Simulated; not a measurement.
# Be3N: one candidate of a structure search, part 3 of 3

Aim: relax a trial structure of Be3N and see where it ends.

DFT PBE, scalar-relativistic, plane waves, PAW.

### Step 5. Spin check on a coarse mesh

File input.yaml:

```yaml
crystal:
  lattice:
    - [3.2446289292, 0.0, 0.0]
    - [0.0, 5.355342781, 0.0]
    - [0.0, 0.0, 6.7602873713]
  atoms:
    - { symbol: Be, position: [0.5, 0.0, 0.3269076249] }
    - { symbol: Be, position: [0.0, 0.0, 0.0] }
    - { symbol: Be, position: [0.0, 0.0, 0.5] }
    - { symbol: Be, position: [0.0, 0.6881815586, 0.2367715788] }
    - { symbol: Be, position: [0.0, 0.3118184414, 0.2367715788] }
    - { symbol: Be, position: [0.5, 0.0, 0.6730923751] }
    - { symbol: Be, position: [0.0, 0.6881815586, 0.7632284212] }
    - { symbol: Be, position: [0.0, 0.3118184414, 0.7632284212] }
    - { symbol: Be, position: [0.5, 0.5, 0.0] }
    - { symbol: "N", position: [0.0, 0.0, 0.2361431384], spin: 1.0 }
    - { symbol: "N", position: [0.0, 0.0, 0.7638568616], spin: 1.0 }
    - { symbol: "N", position: [0.0, 0.5, 0.0], spin: 1.0 }
basis:
  ecutwfc: 420
kpoints:
  mp_grid: { grid: [6, 4, 4] }
hamiltonian:
  xc: pbe
scf:
  occupations: { method: gaussian, width: 0.1 }
  lower_state_search: "off"
output:
  forces: true
  stress: true
  eigenvalues: true
  populations: true
magnetization:
  spin_polarized: true
```

Started as:

```sh
$ dft run input.yaml --threads 1 --pin off --max-ram 2560MiB --backend cpu --events-out ev --progress --plain --runs-dir out
```

What it wrote, shortened:

```text
[...]
SCF converged after 18 iterations
Magnetization: -0.0000 μB (16.5000 up, 16.5000 down)
Absolute magnetization: 0.0000 μB (∫|ρ↑−ρ↓|, with the PAW one-centre terms)
Spin contamination: 0.0000 ħ² per cell (⟨S²⟩ above its minimum at these occupations)
[...]
Free energy (F): -1984.950199 eV
[...]
E sigma→0 (E₀):  -1984.943317 eV
Entropy (-TS):   -0.013763 eV (-1.147 meV/atom)
Fermi energy:    6.560152 eV
[...]
  site symbol       q [e]    m [muB]
     0     Be      0.7882    -0.0000
     1     Be      0.5927    -0.0000
     2     Be      0.7436     0.0000
     3     Be      0.8980    -0.0000
     4     Be      0.8980    -0.0000
     5     Be      0.7882    -0.0000
     6     Be      0.8980    -0.0000
     7     Be      0.8980    -0.0000
     8     Be      0.7297    -0.0000
     9      N      6.8861    -0.0000
    10      N      6.8861    -0.0000
    11      N      6.8475    -0.0000
  spilling = 0.155938 (of n_electrons = 33.000000)
```

Wall time 36 s (1 thread of Arm Neoverse V1, shared host); peak memory 0.46 GiB.

By site:

```
atom  Löwdin electrons
 Be1              0.79
 Be2              0.59
 Be3              0.74
 Be4              0.90
 Be5              0.90
 Be6              0.79
 Be7              0.90
 Be8              0.90
 Be9              0.73
 N10              6.89
 N11              6.89
 N12              6.85
```

The Löwdin counts miss 5.15 of the 33 electrons, which the atomic orbitals do not span, so they are no charges.

The same cell is solved with trial moments on N. The largest site moment that stays is 0.00 μB and the cell's total 0.00 μB. The workflow keeps spin only above 0.25 μB on a site, so the next run goes without spin.

### Step 6. Relaxation on the finer mesh

The end of the coarse run is made exact in the group found at a tolerance of 0.06 Å and reduced to its primitive cell.

Edit input.yaml of step 5 so:

```diff
@@ -15,5 +15,5 @@
     - { symbol: Be, position: [0.5, 0.5, 0.0] }
-    - { symbol: "N", position: [0.0, 0.0, 0.2361431384], spin: 1.0 }
-    - { symbol: "N", position: [0.0, 0.0, 0.7638568616], spin: 1.0 }
-    - { symbol: "N", position: [0.0, 0.5, 0.0], spin: 1.0 }
+    - { symbol: "N", position: [0.0, 0.0, 0.2361431384] }
+    - { symbol: "N", position: [0.0, 0.0, 0.7638568616] }
+    - { symbol: "N", position: [0.0, 0.5, 0.0] }
 basis:
@@ -21,3 +21,3 @@
 kpoints:
-  mp_grid: { grid: [6, 4, 4] }
+  mp_grid: { grid: [12, 8, 6] }
 hamiltonian:
@@ -26,3 +26,2 @@
   occupations: { method: gaussian, width: 0.1 }
-  lower_state_search: "off"
 output:
@@ -31,4 +30,10 @@
   eigenvalues: true
-  populations: true
-magnetization:
-  spin_polarized: true
+  write_density: true
+  write_potential: true
+  elf: true
+  volumetric_format: npy
+relax:
+  adjacent_minimum: "off"
+  f_tol: 0.01
+  max_steps: 80
+  cell: { stress_tol: 0.05 }
```

Started as:

```sh
$ dft run input.yaml --threads 1 --pin off --max-ram 2560MiB --backend cpu --events-out ev --progress --plain --runs-dir out
```

What it wrote:

```text
Warning: RAYON_NUM_THREADS=1 ignored (pool sized by the plan → 1); use --threads N
[... 9 set-up lines as earlier in the session ...]
Crystal: 12 atoms, lattice volume = 117.467 Å³
Basis set: ecut = 420 eV, 2321 PW (Γ), exchange–correlation on 48×72×96 points (8 copies of the dense FFT grid, shifted against one another)
Bands: 29, of which v1, the nominal top of the filled ones, is band 17 counted from 1 (16 counted from 0)
[... 1 set-up line as earlier in the session ...]
Space group: Pmmm (ITA 47), of the structure as read, at distance tolerance 4.9e-5 Å
k-points: 140 of 576
[... 8 set-up lines as earlier in the session ...]
SCF iter   1: F=—  HF=-1984.959317 eV  |F-HF|=—  |Δ(HF+E_count)|=         —  Δρ=1.02e-2  dr2=2.79e-1  ethr=1.77e-3  ⟨swp⟩=8.6  Hψ=26008  notcnv=0  defer=120
preconditioner: auto → Kerker (q_TF=auto, 2.208 Å⁻¹)  [metal: Δε(μ)=0.014 eV  Ē_g=11.853 eV  σ=0.100 eV  W_gap=0.08  n_scr=20 (ndim 8)  ℏωp=19.7 eV  f_vac=0.003  D(μ)=2.09/eV (n_scr^D=8)]
SCF iter   2: F=—  HF=-1984.917589 eV  |F-HF|=—  |Δ(HF+E_count)|=   4.17e-2  Δρ=5.39e-3  dr2=8.12e-2  ethr=8.46e-4  ⟨swp⟩=1.0  Hψ=5182  notcnv=0  defer=201
SCF iter   3: F=—  HF=-1984.903125 eV  |F-HF|=—  |Δ(HF+E_count)|=   1.45e-2  Δρ=1.59e-3  dr2=3.99e-3  ethr=2.46e-4  ⟨swp⟩=2.3  Hψ=4389  notcnv=0  defer=201
SCF iter   4: F=—  HF=-1984.902536 eV  |F-HF|=—  |Δ(HF+E_count)|=   5.89e-4  Δρ=5.25e-4  dr2=4.98e-4  ethr=1.21e-5  ⟨swp⟩=2.0  Hψ=5110  notcnv=0  defer=201
SCF iter   5: F=—  HF=-1984.902458 eV  |F-HF|=—  |Δ(HF+E_count)|=   7.77e-5  Δρ=1.80e-4  dr2=4.22e-5  ethr=1.51e-6  ⟨swp⟩=2.8  Hψ=5327  notcnv=0  defer=201
SCF iter   6: F=—  HF=-1984.902375 eV  |F-HF|=—  |Δ(HF+E_count)|=   8.29e-5  Δρ=7.09e-5  dr2=1.10e-5  ethr=1.28e-7  ⟨swp⟩=2.0  Hψ=5693  notcnv=0  defer=488
SCF iter   7: F=—  HF=-1984.902374 eV  |F-HF|=—  |Δ(HF+E_count)|=   1.89e-6  Δρ=2.30e-5  dr2=1.31e-6  ethr=3.33e-8  ⟨swp⟩=2.4  Hψ=5342  notcnv=0  defer=519
SCF iter   8: F=—  HF=-1984.902374 eV  |F-HF|=—  |Δ(HF+E_count)|=   4.39e-7  Δρ=6.72e-6  dr2=1.05e-7  ethr=3.97e-9  ⟨swp⟩=2.1  Hψ=3926  notcnv=0  defer=519
SCF iter   9: F=-1984.902374 eV  HF=-1984.902374 eV  |F-HF|=5.27e-9  |Δ(HF+E_count)|=   1.21e-7  Δρ=1.65e-6  dr2=4.03e-9  ethr=3.03e-10  ⟨swp⟩=15.2  Hψ=27939  notcnv=0
SCF 1 converged in 9 iterations: F = -1984.902374 eV  dr2 = 4.03e-9
relax step   1: F+E_penalty+E_count = -1984.90237416 eV  Δ(F+E_penalty+E_count) = +0.000e0 eV  max|allowed force component| = 5.444e-2 eV/Å  Δτ_max = 0.0000 Å  P = -0.249 GPa  Ω = 117.467 Å³  (9 SCF iters, dr2 threshold 1.00e-7 eV, accepted)
Crystal: 12 atoms, lattice volume = 117.363 Å³
[... 2 set-up lines as earlier in the session ...]
iter 1 solved again at ethr=1.81e-7 eV; its pass at ethr=3.10e-3 eV (dr2=5.97e-5 eV) is discarded
SCF iter   1: F=—  HF=-1984.902939 eV  |F-HF|=—  |Δ(HF+E_count)|=         —  Δρ=1.89e-4  dr2=6.14e-5  ethr=1.81e-7  ⟨swp⟩=2.9  Hψ=18570  notcnv=0
preconditioner: auto → Kerker (q_TF=auto, 2.208 Å⁻¹)  [metal: Δε(μ)=0.001 eV  Ē_g=11.845 eV  σ=0.100 eV  W_gap=0.00  n_scr=20 (ndim 8)  ℏωp=19.7 eV  f_vac=0.000  D(μ)=2.18/eV (n_scr^D=8)]
SCF iter   2: F=—  HF=-1984.902854 eV  |F-HF|=—  |Δ(HF+E_count)|=   8.48e-5  Δρ=8.75e-5  dr2=1.70e-5  ethr=1.81e-7  ⟨swp⟩=2.5  Hψ=6174  notcnv=0
SCF iter   3: F=—  HF=-1984.902850 eV  |F-HF|=—  |Δ(HF+E_count)|=   3.94e-6  Δρ=3.82e-5  dr2=3.86e-6  ethr=5.15e-8  ⟨swp⟩=1.0  Hψ=4061  notcnv=0
SCF iter   4: F=-1984.902849 eV  HF=-1984.902849 eV  |F-HF|=7.31e-8  |Δ(HF+E_count)|=   9.59e-7  Δρ=1.01e-5  dr2=1.69e-7  ethr=1.35e-9  ⟨swp⟩=7.6  Hψ=23904  notcnv=0
SCF 2 converged in 4 iterations: F = -1984.902849 eV  dr2 = 1.69e-7
relax step   2: F+E_penalty+E_count = -1984.90284881 eV  Δ(F+E_penalty+E_count) = -4.747e-4 eV  max|allowed force component| = 3.697e-2 eV/Å  Δτ_max = 0.0009 Å  P = -0.128 GPa  Ω = 117.363 Å³  energy of the carried Pulay correction = +1.623e-4 eV  (4 SCF iters, dr2 threshold 4.45e-7 eV, accepted)
Crystal: 12 atoms, lattice volume = 117.249 Å³
iter 1 solved again at ethr=3.55e-7 eV; its pass at ethr=3.10e-3 eV (dr2=1.17e-4 eV) is discarded
SCF iter   1: F=—  HF=-1984.903336 eV  |F-HF|=—  |Δ(HF+E_count)|=         —  Δρ=2.94e-4  dr2=1.21e-4  ethr=3.55e-7  ⟨swp⟩=2.1  Hψ=18362  notcnv=0
preconditioner: auto → Kerker (q_TF=auto, 2.209 Å⁻¹)  [metal: Δε(μ)=0.012 eV  Ē_g=11.850 eV  σ=0.100 eV  W_gap=0.07  n_scr=20 (ndim 8)  ℏωp=19.7 eV  f_vac=0.000  D(μ)=2.18/eV (n_scr^D=8)]
SCF iter   2: F=—  HF=-1984.903236 eV  |F-HF|=—  |Δ(HF+E_count)|=   9.98e-5  Δρ=1.47e-4  dr2=3.35e-5  ethr=3.55e-7  ⟨swp⟩=2.4  Hψ=5789  notcnv=0
SCF iter   3: F=—  HF=-1984.903229 eV  |F-HF|=—  |Δ(HF+E_count)|=   7.62e-6  Δρ=6.32e-5  dr2=8.25e-6  ethr=1.01e-7  ⟨swp⟩=1.0  Hψ=4138  notcnv=0
SCF iter   4: F=—  HF=-1984.903227 eV  |F-HF|=—  |Δ(HF+E_count)|=   1.75e-6  Δρ=1.60e-5  dr2=5.32e-7  ethr=2.50e-8  ⟨swp⟩=2.4  Hψ=6086  notcnv=0
SCF iter   5: F=-1984.903227 eV  HF=-1984.903227 eV  |F-HF|=2.96e-8  |Δ(HF+E_count)|=   6.02e-8  Δρ=6.51e-6  dr2=4.82e-8  ethr=4.79e-10  ⟨swp⟩=9.7  Hψ=23167  notcnv=0
SCF 3 converged in 5 iterations: F = -1984.903227 eV  dr2 = 4.82e-8
relax step   3: F+E_penalty+E_count = -1984.90322683 eV  Δ(F+E_penalty+E_count) = -3.780e-4 eV  max|allowed force component| = 2.495e-3 eV/Å  Δτ_max = 0.0019 Å  P = +0.017 GPa  Ω = 117.249 Å³  energy of the carried Pulay correction = +3.385e-4 eV  (5 SCF iters, dr2 threshold 1.58e-7 eV, accepted)
[... 1 set-up line as earlier in the session ...]
iter 1 solved again at ethr=1.95e-7 eV; its pass at ethr=3.10e-3 eV (dr2=6.42e-5 eV) is discarded
SCF iter   1: F=—  HF=-1984.902942 eV  |F-HF|=—  |Δ(HF+E_count)|=         —  Δρ=1.39e-5  dr2=8.58e-8  ethr=1.95e-7  ⟨swp⟩=3.0  Hψ=36546  notcnv=0
preconditioner: auto → Kerker (q_TF=auto, 2.209 Å⁻¹)  [metal: Δε(μ)=0.001 eV  Ē_g=11.851 eV  σ=0.100 eV  W_gap=0.01  n_scr=20 (ndim 8)  ℏωp=19.7 eV  f_vac=0.000  D(μ)=2.18/eV (n_scr^D=8)]
SCF iter   2: F=—  HF=-1984.902869 eV  |F-HF|=—  |Δ(HF+E_count)|=   7.29e-5  Δρ=6.47e-6  dr2=1.84e-8  ethr=2.60e-10  ⟨swp⟩=3.3  Hψ=8031  notcnv=0
SCF iter   3: F=—  HF=-1984.902869 eV  |F-HF|=—  |Δ(HF+E_count)|=   1.39e-8  Δρ=3.37e-6  dr2=5.81e-9  ethr=5.56e-11  ⟨swp⟩=1.4  Hψ=4840  notcnv=0
SCF iter   4: F=—  HF=-1984.902869 eV  |F-HF|=—  |Δ(HF+E_count)|=   5.40e-9  Δρ=8.22e-7  dr2=8.31e-10  ethr=1.76e-11  ⟨swp⟩=2.6  Hψ=6435  notcnv=0
SCF iter   5: F=-1984.902869 eV  HF=-1984.902869 eV  |F-HF|=1.34e-11  |Δ(HF+E_count)|=  1.41e-10  Δρ=2.39e-7  dr2=8.32e-11  ethr=1.00e-12  ⟨swp⟩=6.3  Hψ=20738  notcnv=0
SCF 4 converged in 5 iterations: F = -1984.902869 eV  dr2 = 8.32e-11
relax step   4: F+E_penalty+E_count = -1984.90286925 eV  Δ(F+E_penalty+E_count) = +3.576e-4 eV  max|allowed force component| = 2.468e-3 eV/Å  Δτ_max = 0.0000 Å  P = +0.012 GPa  Ω = 117.249 Å³  stress off target by 3.73e-2 GPa  SCF on the basis re-selected at this cell (its energy is not comparable with the rows above)  (5 SCF iters)
basis re-selected at this cell: Δ(F+E_penalty+E_count) = +3.576e-4 eV, ΔP = -0.005 GPa vs the last step (what re-selecting the basis moved, of the pressure what is left beyond the Pulay correction that the steps carried, after the strain that the cell walked since its last selection, with what the two solves' SCF thresholds leave and, on support functions, any second-order correction that the steps lacked; it is no measure of the basis error at this ecutwfc). This SCF's stress stands 3.73e-2 GPa from its target on what of the cell is left free (relax.cell.stress_tol is 5.00e-2 GPa) and its largest allowed force component is 2.47e-3 eV/Å (relax.f_tol is 1.00e-2 eV/Å): within both
SCF converged after 5 iterations
Free energy (F): -1984.902869 eV
Harris-Foulkes:  -1984.902869 eV  (|F-HF|=1.34e-11)
Internal energy: -1984.891994 eV  (E = F + TS)
E sigma→0 (E₀):  -1984.897432 eV
Entropy (-TS):   -0.010875 eV (-0.906 meV/atom)
Fermi energy:    6.603967 eV
--- Per-component energies (eV) ---
  E_band       = -47.205001
  E_kinetic    = 578.951328
  E_local      = -1148.216117  (includes V_loc(G=0)·N_el)
  E_nonlocal   = 177.687944
  E_hartree    = 412.731018
  E_xc         = -353.624783
  E_vxc        = -410.432261  (∫ρ·V_xc dr)
  E_paw        = -918.254104  (= ΣΔE_a)
  E_vpaw       = -70.658048  (= ΣTr[D̂ρ^β])
  E_aug_tail   = 0.000286  (compensation charges beyond the density's cutoff)
  E_ewald      = -734.167566
  E_smearing   = -0.010875  (= −TS)
  E_closure    = -0.000000  (closes the sum)
  Σ components = -1984.902869   (vs F -1984.902869, Δ=0.00e0)
--- Forces (eV/Å), atoms counted from 1 ---
  atom   1  Be    -0.00000000    -0.00000000    -0.00025567
  atom   2  Be    -0.00000000    -0.00000000     0.00000000
  atom   3  Be    -0.00000000     0.00000000     0.00000000
  atom   4  Be     0.00000000    -0.00000428     0.00226518
  atom   5  Be     0.00000000     0.00000428     0.00226518
  atom   6  Be     0.00000000     0.00000000     0.00025567
  atom   7  Be    -0.00000000    -0.00000428    -0.00226518
  atom   8  Be    -0.00000000     0.00000428    -0.00226518
  atom   9  Be     0.00000000    -0.00000000     0.00000000
  atom  10  N      0.00000000    -0.00000000    -0.00246804
  atom  11  N     -0.00000000     0.00000000     0.00246804
  atom  12  N      0.00000000    -0.00000000     0.00000000
  max |Σ_I F_I| component: 8.67e-19 eV/Å
--- Stress (GPa, compression-positive) ---
       -0.012739      -0.000000      -0.000000
       -0.000000       0.010320      -0.000000
       -0.000000      -0.000000       0.037320
  P = ⅓ Tr σ = 0.0116 GPa (0.116 kbar)
--- Band table (eV; the first three rows and the last of 140) ---
  k-point 0: bands = ["-11.9487", "-11.7778", "-10.5305", "-2.9123", "-2.7194", "-1.9247", "-1.4867", "-1.2352", "-0.7615", "-0.0136", "0.0729", "0.3557", "2.3111", "4.8622", "5.4831", "6.0050", "6.8821", "8.9569", "9.5137", "9.5559", "9.8518", "10.4737", "10.6568", "11.4767", "11.5108", "11.8601", "12.2502", "12.2839", "12.7020"]
  k-point 1: bands = ["-11.9413", "-11.7867", "-10.5290", "-2.8749", "-2.6731", "-1.9253", "-1.5936", "-1.3432", "-0.7288", "-0.0985", "0.1162", "0.4524", "2.5025", "4.8647", "5.5068", "5.6887", "7.0583", "9.1011", "9.3600", "9.5577", "9.5749", "10.3632", "10.7555", "11.4193", "11.5187", "11.9061", "12.2801", "12.3050", "12.7323"]
  k-point 2: bands = ["-11.9231", "-11.8077", "-10.5260", "-2.7843", "-2.5620", "-1.9081", "-1.8040", "-1.5866", "-0.6425", "-0.2391", "0.1528", "0.6276", "3.0087", "4.4466", "5.5600", "5.6266", "7.0776", "9.0055", "9.2784", "9.4592", "9.6118", "10.0594", "11.0363", "11.3291", "11.5267", "12.0225", "12.0630", "12.3593", "12.6942"]
  k-point 139: bands = ["-11.5994", "-11.5707", "-10.5957", "-2.1892", "-2.0190", "-1.8642", "-1.6685", "-1.3401", "-1.2902", "-1.1359", "-0.3608", "1.5060", "2.9139", "2.9465", "5.2495", "5.4589", "5.7245", "6.3096", "8.4771", "8.5971", "8.6611", "8.8198", "9.7598", "10.9911", "11.9940", "12.5894", "12.6759", "12.9790", "13.3411"]
--- Relaxed structure (3 steps of the walk, 3 accepted, 1 SCFs on fresh bases) ---
  F+E_penalty+E_count = -1984.90286925 eV   max|allowed force component| = 2.468e-3 eV/Å   (the final SCF, on the basis selected at the relaxed cell)
  cell:  # Å, volume = 117.2492 Å³
    - [3.2382580715386875, 4.721008218781132e-33, -6.37974083619072e-35]
    - [7.581545945508643e-33, 5.355568774476831, -7.370947447022291e-34]
    - [-1.3292392550324988e-34, -9.30467478522749e-34, 6.76071788422293]
  atoms:
    - { symbol: Be, position: [0.5, -4.2177590088628815e-22, 0.3271252675906589] }
    - { symbol: Be, position: [-2.685771360685152e-35, -4.2177590088634434e-22, 6.682421624857969e-21] }
    - { symbol: Be, position: [6.530868488572527e-36, -4.2177590088634434e-22, 0.5] }
    - { symbol: Be, position: [3.2499765673902286e-35, 0.688249968137433, 0.23653206445801458] }
    - { symbol: Be, position: [-1.4928251462340629e-34, 0.3117500318625668, 0.23653206445801458] }
    - { symbol: Be, position: [0.5, -4.2177590088640504e-22, 0.6728747324093413] }
    - { symbol: Be, position: [2.068623610611168e-34, 0.688249968137433, 0.7634679355419856] }
    - { symbol: Be, position: [-8.888164215216493e-37, 0.3117500318625668, 0.7634679355419856] }
    - { symbol: Be, position: [0.5, 0.49999999999999994, 6.682421624857969e-21] }
    - { symbol: N, position: [-3.056755606189863e-35, -4.2177590088629267e-22, 0.23572836906828742] }
    - { symbol: N, position: [2.8210260335254066e-36, -4.217759008864006e-22, 0.7642716309317126] }
    - { symbol: N, position: [-2.8017039374053455e-35, 0.49999999999999994, 6.682421624857969e-21] }
```

It took 2.2 min on 1 thread of Arm Neoverse V1, shared host; peak memory 0.63 GiB.

Relaxation path:

| step | energy from step 1 (eV/cell) | largest force component (eV/Å) | pressure (GPa) | volume (Å³) |
| --- | --- | --- | --- | --- |
| 1 | 0.0000 | 0.0544 | -0.25 | 117.47 |
| 2 | -0.0005 | 0.0370 | -0.13 | 117.36 |
| 3 | -0.0009 | 0.0025 | 0.02 | 117.25 |
| 4 | -0.0005 | 0.0025 | 0.01 | 117.25 |

Step 1 is the start. Step 4 repeats the geometry before it on a plane-wave basis chosen anew for that cell, so its energy need not be comparable with the rows above.

|  | before | after | change |
| --- | --- | --- | --- |
| a (Å) | 3.245 | 3.238 | -0.2 % |
| b (Å) | 5.355 | 5.356 | 0.0 % |
| c (Å) | 6.760 | 6.761 | 0.0 % |
| volume (Å³/atom) | 9.79 | 9.77 | -0.2 % |
| shortest distance (Å) | 1.596 | 1.594 | -0.2 % |
| space group (0.01 Å) | Pmmm | Pmmm | same |

Forces and stress were held to the start's 8 operations: a distortion of lower symmetry was not tested.

Density in a lattice plane of the grid's cell (edges 5.36 and 6.76 Å, at 0.000 of the third edge), which holds Be and N.

Values in e/Å³, 12 rows by 10 columns:
```
0.58 0.37 0.19 0.25 0.91 1.81 0.91 0.25 0.19 0.37
2.70 1.27 0.37 0.17 0.32 0.40 0.32 0.17 0.37 1.27
3.59 2.07 0.47 0.07 0.25 0.31 0.25 0.07 0.47 2.07
1.47 0.74 0.26 0.17 0.21 0.21 0.21 0.17 0.26 0.74
0.32 0.25 0.15 0.11 0.09 0.09 0.09 0.11 0.15 0.25
0.05 0.17 0.13 0.08 0.06 0.05 0.06 0.08 0.13 0.17
0.32 0.25 0.15 0.11 0.09 0.09 0.09 0.11 0.15 0.25
1.47 0.74 0.26 0.17 0.21 0.21 0.21 0.17 0.26 0.74
3.59 2.07 0.47 0.07 0.25 0.31 0.25 0.07 0.47 2.07
2.70 1.27 0.37 0.17 0.32 0.40 0.32 0.17 0.37 1.27
0.58 0.37 0.19 0.25 0.91 1.81 0.91 0.25 0.19 0.37
0.05 0.15 0.14 0.30 1.98 3.58 1.98 0.30 0.14 0.15
```
Columns run along the first of these edges and rows up along the second, over one cell in 10 and 12 even steps from the bottom left corner. Atoms in the plane (fractional): Be at (1.00, 0.00), Be at (1.00, 0.50), Be at (0.69, 0.24), Be at (0.31, 0.24), Be at (0.69, 0.76), Be at (0.31, 0.76), N at (1.00, 0.24), N at (1.00, 0.76), N at (0.50, 0.00).

ELF in the same plane.

Values, 12 rows by 10 columns:
```
0.66 0.59 0.27 0.38 0.79 0.76 0.79 0.38 0.27 0.59
0.71 0.83 0.51 0.05 0.37 0.49 0.37 0.05 0.51 0.83
0.07 0.78 0.55 0.00 0.24 0.73 0.24 0.00 0.55 0.78
0.79 0.69 0.35 0.19 0.73 0.90 0.73 0.19 0.35 0.69
0.26 0.26 0.33 0.44 0.59 0.64 0.59 0.44 0.33 0.26
0.00 0.07 0.39 0.36 0.25 0.20 0.25 0.36 0.39 0.07
0.26 0.26 0.33 0.44 0.59 0.64 0.59 0.44 0.33 0.26
0.79 0.69 0.35 0.19 0.73 0.90 0.73 0.19 0.35 0.69
0.07 0.78 0.55 0.00 0.24 0.73 0.24 0.00 0.55 0.78
0.71 0.83 0.51 0.05 0.37 0.49 0.37 0.05 0.51 0.83
0.66 0.59 0.27 0.38 0.79 0.76 0.79 0.38 0.27 0.59
0.01 0.05 0.19 0.48 0.74 0.04 0.74 0.48 0.19 0.05
```
Columns run along the first of these edges and rows up along the second, over one cell in 10 and 12 even steps from the bottom left corner. Atoms in the plane (fractional): Be at (1.00, 0.00), Be at (1.00, 0.50), Be at (0.69, 0.24), Be at (0.31, 0.24), Be at (0.69, 0.76), Be at (0.31, 0.76), N at (1.00, 0.24), N at (1.00, 0.76), N at (0.50, 0.00).

Both are smooth fields of the valence electrons: close to the nuclei they are not physical.

The highest ELF values outside the cores: 0.95 on the Be–Be line, 1.2 Å from Be; 0.90 beside Be, off the lines to its neighbours, 1.1 Å from Be; 0.86 on the N–Be line, 0.6 Å from N.

### Step 7. What came out

The summary covers parts 1 to 3. Changes of volume or cell count from the first structure of part 1.

```
                                                              quantity                                                                      value
                                symmetry at the end (tolerance 0.05 Å)                                                  space group Pmmm (No. 47)
                                                     conventional cell  a = 3.238 Å, b = 5.356 Å, c = 6.761 Å, α = 90.00°, β = 90.00°, γ = 90.00°
                                                                volume                                                               9.77 Å³/atom
energy over the elements (uncorrected; H, N, O, F and Cl as molecules)                                                              +0.17 eV/atom
                                                       gap on the mesh                                                               none (metal)
```

What this shows: The space group Pmmm (No. 47) is kept, and the volume per atom shrinks by 6.8 % from the first guess. With a positive formation energy it can't be a ground state. No finished test with a distortion of lower symmetry is shown, so the end may be a saddle point. A spin-polarised run here lost its starting moments, which speaks against magnetism, though one start doesn't rule it out. Other magnetic orders were not searched.
